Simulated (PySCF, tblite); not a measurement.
# C2H7B3O4: geometry, infrared bands and NMR shifts

What infrared bands and NMR shifts should C2H7B3O4 (`COCB1OBOBO1`) show?

Programs: tblite 0.8.0 and PySCF 2.14.0, with density-fitted response routines of our own. Each step states its level of theory. These are calculated values for one molecule in the gas phase, unless marked as measured. Atoms count from 0, in the outputs and in this text.

### Step 1. The starting structure

16 atoms, charge 0, multiplicity 1; geometry from: force field or distance geometry start.

Bonds of the start (Å): C0–O1 1.36, O1–C2 1.38, C2–B3 1.59, B3–O4 1.47, O4–B5 1.47, B5–O6 1.48, O6–B7 1.47, B7–O8 1.47, O8–B3 1.49, C0–H9 1.14, C0–H10 1.13, C0–H11 1.08, C2–H12 1.11, C2–H13 1.12, B5–H14 1.21, B7–H15 1.18.

### Step 2. Geometry optimisation with GFN2-xTB

What the job is given:

```
{"job": {"kind": "relax", "xc": "GFN2-xTB", "basis": "xTB"}, "charge": 0, "multiplicity": 1}
C     -2.002100     1.103800     0.224100
O     -2.110400    -0.236900    -0.006600
C     -1.206000    -0.782000    -0.891500
B      0.266700    -0.498100    -0.359800
O      0.821700     0.828300    -0.657200
B      1.895500     1.008600     0.334200
O      3.013500     0.051700     0.150700
B      2.434600    -1.263100     0.483800
O      1.193500    -1.654200    -0.192900
H     -2.781500     1.458100     0.977800
H     -2.233900     1.605700    -0.763400
H     -1.056000     1.486800     0.567400
H     -1.279900    -0.359900    -1.912000
H     -1.371900    -1.890200    -0.975700
H      1.484000     1.058000     1.467000
H      2.924600    -1.907900     1.345200
```

Launch:

```sh
$ OMP_NUM_THREADS=1 python probes_run.py task.json out
```

This one command runs all jobs of the session in turn.

The program printed:

```text
step      E/eV     max force
  0    -760.40501    4.236
  1    -761.54973    2.773
  2    -762.19624    1.573
  3    -762.33680    1.206
  4    -762.51605    1.217
  5    -762.59593    1.097
  6    -762.79362    1.159
  7    -762.91274    1.297
  8    -763.16832    1.173
  9    -763.31284    0.930
 10    -763.43462    0.955
 11    -763.55060    0.899
 12    -763.66735    0.846
 13    -763.74840    0.633
 14    -763.78797    0.605
 15    -763.81651    0.697
 16    -763.84440    0.410
 17    -763.87406    0.268
 18    -763.88963    0.254
 19    -763.90228    0.245
 20    -763.90967    0.201
 21    -763.91891    0.231
 22    -763.92504    0.203
 23    -763.92931    0.135
 24    -763.93299    0.145
 25    -763.93785    0.164
 26    -763.94314    0.157
 27    -763.94738    0.149
 28    -763.95039    0.122
 29    -763.95327    0.139
 30    -763.95681    0.179
 31    -763.96087    0.171
 32    -763.96482    0.130
 33    -763.96907    0.157
 34    -763.97468    0.200
 35    -763.98154    0.253
 36    -763.98790    0.224
 37    -763.99253    0.175
 38    -763.99603    0.146
 39    -763.99944    0.123
 40    -764.00232    0.145
 41    -764.00388    0.109
 42    -764.00467    0.057
 43    -764.00524    0.072
 44    -764.00577    0.072
 45    -764.00629    0.047
 46    -764.00673    0.045
 47    -764.00719    0.048
 48    -764.00761    0.045
 49    -764.00796    0.045
 50    -764.00827    0.043
 51    -764.00858    0.044
 52    -764.00889    0.049
 53    -764.00917    0.050
 54    -764.00941    0.045
 55    -764.00964    0.036
 56    -764.00987    0.041
 57    -764.01006    0.035
 58    -764.01017    0.022
 59    -764.01023    0.016
 60    -764.01026    0.012
 61    -764.01028    0.011
 62    -764.01030    0.010
 63    -764.01032    0.012
 64    -764.01035    0.015
 65    -764.01040    0.017
 66    -764.01044    0.019
 67    -764.01049    0.018
 68    -764.01054    0.017
 69    -764.01060    0.022
 70    -764.01066    0.027
 71    -764.01073    0.029
 72    -764.01081    0.026
 73    -764.01092    0.022
 74    -764.01103    0.022
 75    -764.01111    0.020
 76    -764.01117    0.021
 77    -764.01124    0.025
 78    -764.01138    0.033
 79    -764.01166    0.045
 80    -764.01220    0.068
 81    -764.01316    0.104
 82    -764.01471    0.156
 83    -764.01698    0.138
 84    -764.01962    0.164
 85    -764.01195    0.432
 86    -764.01967    0.277
 87    -764.02178    0.183
 88    -764.02467    0.081
 89    -764.02583    0.088
 90    -764.02622    0.188
 91    -764.02800    0.107
 92    -764.02873    0.100
 93    -764.03000    0.048
 94    -764.03057    0.133
 95    -764.03120    0.067
 96    -764.03166    0.058
 97    -764.03261    0.057
 98    -764.03342    0.069
 99    -764.03433    0.080
100    -764.03535    0.094
101    -764.03637    0.088
102    -764.03731    0.081
103    -764.03854    0.080
104    -764.03952    0.079
105    -764.04024    0.052
106    -764.04063    0.051
107    -764.04114    0.050
108    -764.04197    0.045
109    -764.04227    0.051
110    -764.04242    0.047
111    -764.04258    0.058
112    -764.04272    0.032
113    -764.04284    0.020
114    -764.04298    0.023
115    -764.04306    0.024
116    -764.04313    0.018
117    -764.04317    0.013
118    -764.04319    0.011
119    -764.04322    0.012
120    -764.04324    0.015
121    -764.04327    0.016
122    -764.04331    0.014
123    -764.04334    0.015
124    -764.04336    0.014
125    -764.04338    0.012
126    -764.04341    0.014
127    -764.04343    0.013
128    -764.04346    0.014
129    -764.04348    0.012
130    -764.04351    0.013
131    -764.04356    0.016
132    -764.04362    0.017
133    -764.04367    0.015
134    -764.04369    0.012
135    -764.04371    0.009
```

The steps of the relaxation: (not every step is listed)

```tsv
step	energy from step 0 (eV)	largest force (eV/Å)
0	0.0000	4.2364
1	-1.1447	2.7729
2	-1.7912	1.5734
3	-1.9318	1.2061
4	-2.1110	1.2172
5	-2.1909	1.0973
6	-2.3886	1.1589
7	-2.5077	1.2967
8	-2.7633	1.1733
20	-3.5047	0.2011
32	-3.5598	0.1305
44	-3.6008	0.0723
56	-3.6049	0.0408
68	-3.6055	0.0173
80	-3.6072	0.0683
92	-3.6237	0.0998
104	-3.6345	0.0793
116	-3.6381	0.0185
128	-3.6385	0.0145
130	-3.6385	0.0126
131	-3.6386	0.0157
132	-3.6386	0.0172
133	-3.6387	0.0151
134	-3.6387	0.0117
135	-3.6387	0.0087
```

Close pairs (by a distance rule), those that changed most:

```tsv
bond	before (Å)	after (Å)	change (Å)
B5–O6	1.483	1.359	-0.124
B3–O8	1.491	1.370	-0.121
O6–B7	1.475	1.361	-0.114
O4–B5	1.473	1.359	-0.114
B7–O8	1.467	1.358	-0.109
B3–O4	1.468	1.364	-0.104
C0–H9	1.141	1.089	-0.052
O1–C2	1.378	1.418	+0.041
```

The next job starts from the end point, and lists it.

### Step 3. Vibrational analysis with GFN2-xTB

What the job is given:

```
{"job": {"kind": "ir", "xc": "GFN2-xTB", "basis": "xTB"}, "charge": 0, "multiplicity": 1}
C     -2.209365     1.270615    -0.297879
O     -2.259404    -0.064543     0.136306
C     -1.240879    -0.885201    -0.412367
B      0.277482    -0.569470     0.001334
O      0.630400     0.478458     0.800507
B      1.931345     0.696316     1.126647
O      2.896108    -0.132359     0.647630
B      2.560786    -1.179641    -0.153630
O      1.259578    -1.395994    -0.476795
H     -3.067122     1.768393     0.151060
H     -2.283257     1.332061    -1.392128
H     -1.287002     1.763788     0.023898
H     -1.326069    -0.884942    -1.512939
H     -1.498119    -1.899167    -0.091124
H      2.217399     1.601857     1.809356
H      3.390520    -1.891228    -0.568836
```

The program printed:

```text
mode    cm-1     km/mol
  1      32.1      0.99
  2      86.9      2.52
  3     125.9      0.57
  4     140.2      3.50
  5     223.8      1.19
  6     227.4      3.79
  7     306.6      2.56
  8     325.3      0.07
  9     403.7      2.90
 10     502.6     18.02
 11     525.3     23.41
 12     549.1     31.85
 13     683.0      5.24
 14     774.9    238.39
 15     790.6      0.01
 16     803.0      0.51
 17     844.9     68.08
 18     944.5      3.03
 19     955.6     30.45
 20     987.1      1.59
 21    1014.4      0.46
 22    1048.7     10.02
 23    1106.6     42.97
 24    1113.9      9.71
 25    1134.3     25.08
 26    1140.1      6.13
 27    1185.1      5.08
 28    1246.5    111.03
 29    1257.1    556.86
 30    1281.0   1013.37
 31    1308.1     90.27
 32    1404.1      2.27
 33    1440.8      3.81
 34    1467.9      4.05
 35    1488.8      4.54
 36    2648.3    172.41
 37    2651.3     94.92
 38    2823.9     54.76
 39    2887.4     65.59
 40    2945.0     30.84
 41    2957.0     25.53
 42    3023.3     20.54
```

Which atoms move in the most intense modes:

```tsv
cm⁻¹	km/mol	atoms
775	238.4	H14 24 %, H15 24 %, B5 21 %, B7 21 %
845	68.1	C2 30 %, B3 26 %, H13 21 %, H12 17 %
1246	111.0	H12 35 %, H13 16 %, O1 13 %
1257	556.9	B5 21 %, B3 18 %, O6 18 %
1281	1013.4	B7 27 %, O4 20 %, B3 17 %, B5 14 %
1308	90.3	H12 35 %, H13 27 %, C2 22 %
2648	172.4	H14 79 %, H15 14 %
2651	94.9	H15 78 %, H14 13 %
```

### Step 4. NMR shieldings: PBE0/pcSseg-1

The job, as its differences from that of step 3:

```diff
@@ -1,2 +1,2 @@
-{"job": {"kind": "ir", "xc": "GFN2-xTB", "basis": "xTB"}, "charge": 0, "multiplicity": 1}
+{"job": {"kind": "nmr", "xc": "PBE0", "basis": "pcSseg-1"}, "charge": 0, "multiplicity": 1}
 C     -2.209365     1.270615    -0.297879
```

Method: GIAO PBE0/pcSseg-1 NMR shielding, non-relativistic, gas phase.

The program printed:

```text
coarse grid: 14120 points
cycle   1  E = -455.2908334006  dE =  1.506e+00  |g| = 1.061e+00  |ddm| = 3.493e+00
cycle   2  E = -455.0866372478  dE =  2.042e-01  |g| = 1.514e+00  |ddm| = 1.668e+00
cycle   3  E = -455.4857580561  dE = -3.991e-01  |g| = 7.724e-02  |ddm| = 1.070e+00
cycle   4  E = -455.4865431673  dE = -7.851e-04  |g| = 4.466e-02  |ddm| = 6.342e-02
cycle   5  E = -455.4868989598  dE = -3.558e-04  |g| = 1.101e-02  |ddm| = 3.053e-02
cycle   6  E = -455.4869172395  dE = -1.828e-05  |g| = 3.361e-03  |ddm| = 9.671e-03
cycle   7  E = -455.4869195997  dE = -2.360e-06  |g| = 6.262e-04  |ddm| = 2.970e-03
final grid: 138480 points
cycle   8  E = -455.5762721400  dE = -6.086e-05  |g| = 1.295e-02  |ddm| = 2.521e-02
cycle   9  E = -455.5762444412  dE =  2.770e-05  |g| = 1.831e-02  |ddm| = 1.628e-02
cycle  10  E = -455.5763023523  dE = -5.791e-05  |g| = 1.139e-03  |ddm| = 1.019e-02
cycle  11  E = -455.5763026339  dE = -2.816e-07  |g| = 2.394e-04  |ddm| = 1.194e-03
cycle  12  E = -455.5763026434  dE = -9.531e-09  |g| = 1.078e-04  |ddm| = 2.612e-04
cycle  13  E = -455.5763026453  dE = -1.895e-09  |g| = 2.751e-05  |ddm| = 8.530e-05
cycle  14  E = -455.5763026454  dE = -1.461e-10  |g| = 5.980e-06  |ddm| = 2.018e-05
converged SCF energy = -455.5763026454

GIAO shielding tensors (ppm)
atom      isotropic    diamagn.    paramagn.     s11        s22        s33       span
  0 C      125.943     246.967    -121.024     94.317    100.586    182.927     88.610
  1 O      340.752     393.774     -53.022    317.800    330.179    374.277     56.477
  2 C      122.342     252.292    -129.950     92.503     95.047    179.476     86.972
  3 B       69.371     195.586    -126.215     37.693     75.952     94.468     56.775
  4 O      117.194     397.462    -280.268    -67.331     85.435    333.476    400.807
  5 B       74.592     196.231    -121.639     58.301     68.865     96.610     38.309
  6 O      116.235     392.826    -276.591    -78.443     90.197    336.952    415.395
  7 B       74.598     194.896    -120.298     57.731     69.653     96.411     38.681
  8 O      120.288     396.813    -276.525    -63.553     92.272    332.145    395.698
  9 H       27.856      28.646      -0.790     24.020     25.300     34.249     10.229
 10 H       28.732      30.019      -1.287     25.270     26.623     34.302      9.032
 11 H       27.532      31.598      -4.066     22.398     28.461     31.736      9.338
 12 H       28.308      31.309      -3.001     23.645     28.557     32.722      9.077
 13 H       27.632      30.413      -2.781     23.058     27.281     32.557      9.499
 14 H       27.122      29.542      -2.420     23.615     26.812     30.938      7.323
 15 H       27.230      28.564      -1.335     23.765     26.644     31.280      7.515
```

It took 38 s on 1 thread of Arm Neoverse V1, shared host; peak memory 0.83 GiB.

Shifts follow as δ = σ(reference) − σ, with reference shieldings (ppm) from runs at the same level and on the same kind of geometry: 1H TMS 31.72, 13C TMS 186.9, 17O H2O 336.1, 11B BF3·OEt2 100.1. The references are single molecules in the gas phase, so shifts against H2O, NH3, PH3, H3PO4 or CFCl3 are not on the usual liquid scales and can be off by tens of ppm. Atoms listed in one row are averaged.

```tsv
atoms	environment	σ (ppm)	δ (ppm)	δ scaled to CDCl3
C2	sp3 CH2 bonded to B and O	122.3	64.6	61.1
C0	methyl carbon bonded to O	125.9	61.0	57.6
H14, H15	hydrogen on a boron bonded to 2 O, in a 6-membered ring	27.18	4.54	–
H12, H13	hydrogen on an sp3 CH2 bonded to B and O	27.97	3.75	3.64
H9, H10, H11	hydrogen on a methyl carbon bonded to O	28.04	3.68	3.57
O6	oxygen bonded to 2 B, in a 6-membered ring	116.2	219.8	–
O4, O8	oxygen bonded to 2 B, in a 6-membered ring	118.7	217.3	–
O1	ether oxygen	340.8	-4.7	–
B3	boron bonded to C, 2 O, in a 6-membered ring	69.4	30.7	–
B5, B7	boron bonded to 2 O, H, in a 6-membered ring	74.6	25.5	–
```

The scaled column applies a straight-line fit of computed shieldings to shifts measured in CDCl3 (root-mean-square error 0.16 ppm for H, 1.9 ppm for C).

Charges from the same density, by scheme (e):

```tsv
atoms	Mulliken	IAO	Hirshfeld	ESP fit
C0	-0.04	-0.20	-0.05	-0.11
O1	-0.51	-0.39	-0.15	-0.31
C2	-0.15	-0.21	-0.07	-0.33
B3	0.60	0.52	0.28	0.98
O4, O8	-0.48	-0.42	-0.20	-0.75
B5, B7	0.51	0.42	0.26	0.93
O6	-0.47	-0.43	-0.21	-0.76
```

Mayer bond orders: C0–O1 0.94, O1–C2 0.90, C2–B3 0.98, B3–O4 1.09, O4–B5 1.09, B5–O6 1.10, O6–B7 1.09, B7–O8 1.10, O8–B3 1.08.

Ring of atoms B3, O4, B5, O6, B7, O8: NICS(0) -1.4, NICS(1) -2.5, NICS(1)zz -2.4 ppm (means of both faces).

### Step 5. Results

| quantity | value |
| --- | --- |
| strongest single infrared mode (GFN2-xTB) | 1281 cm⁻¹, 1013 km/mol |
| zero-point energy (GFN2-xTB) | 69.8 kcal/mol |
| 13C shifts against TMS (PBE0/pcSseg-1) | 64.6, 61.0 ppm |
| 1H shifts against TMS (PBE0/pcSseg-1, means over atoms taken as alike) | 4.54, 3.75, 3.68 ppm |
| 17O shifts against H2O (PBE0/pcSseg-1, means over atoms taken as alike) | 219.8, 217.3, -4.7 ppm |
| 11B shifts against BF3·OEt2 (PBE0/pcSseg-1, means over atoms taken as alike) | 30.7, 25.5 ppm |

In words: The optimisation took 135 steps and gained 3.639 eV; among the close pairs (by a distance rule), B5–O6 changed most, from 1.483 to 1.359 Å. No mode is imaginary among the 42: a minimum at this level. The strongest single mode, at 1281 cm⁻¹, is spread over several atoms, B7, O4, B3, B5 among them. GFN2-xTB is a fitted tight-binding method: band positions and strengths are rough. Its intensities can rank the bands wrongly. 
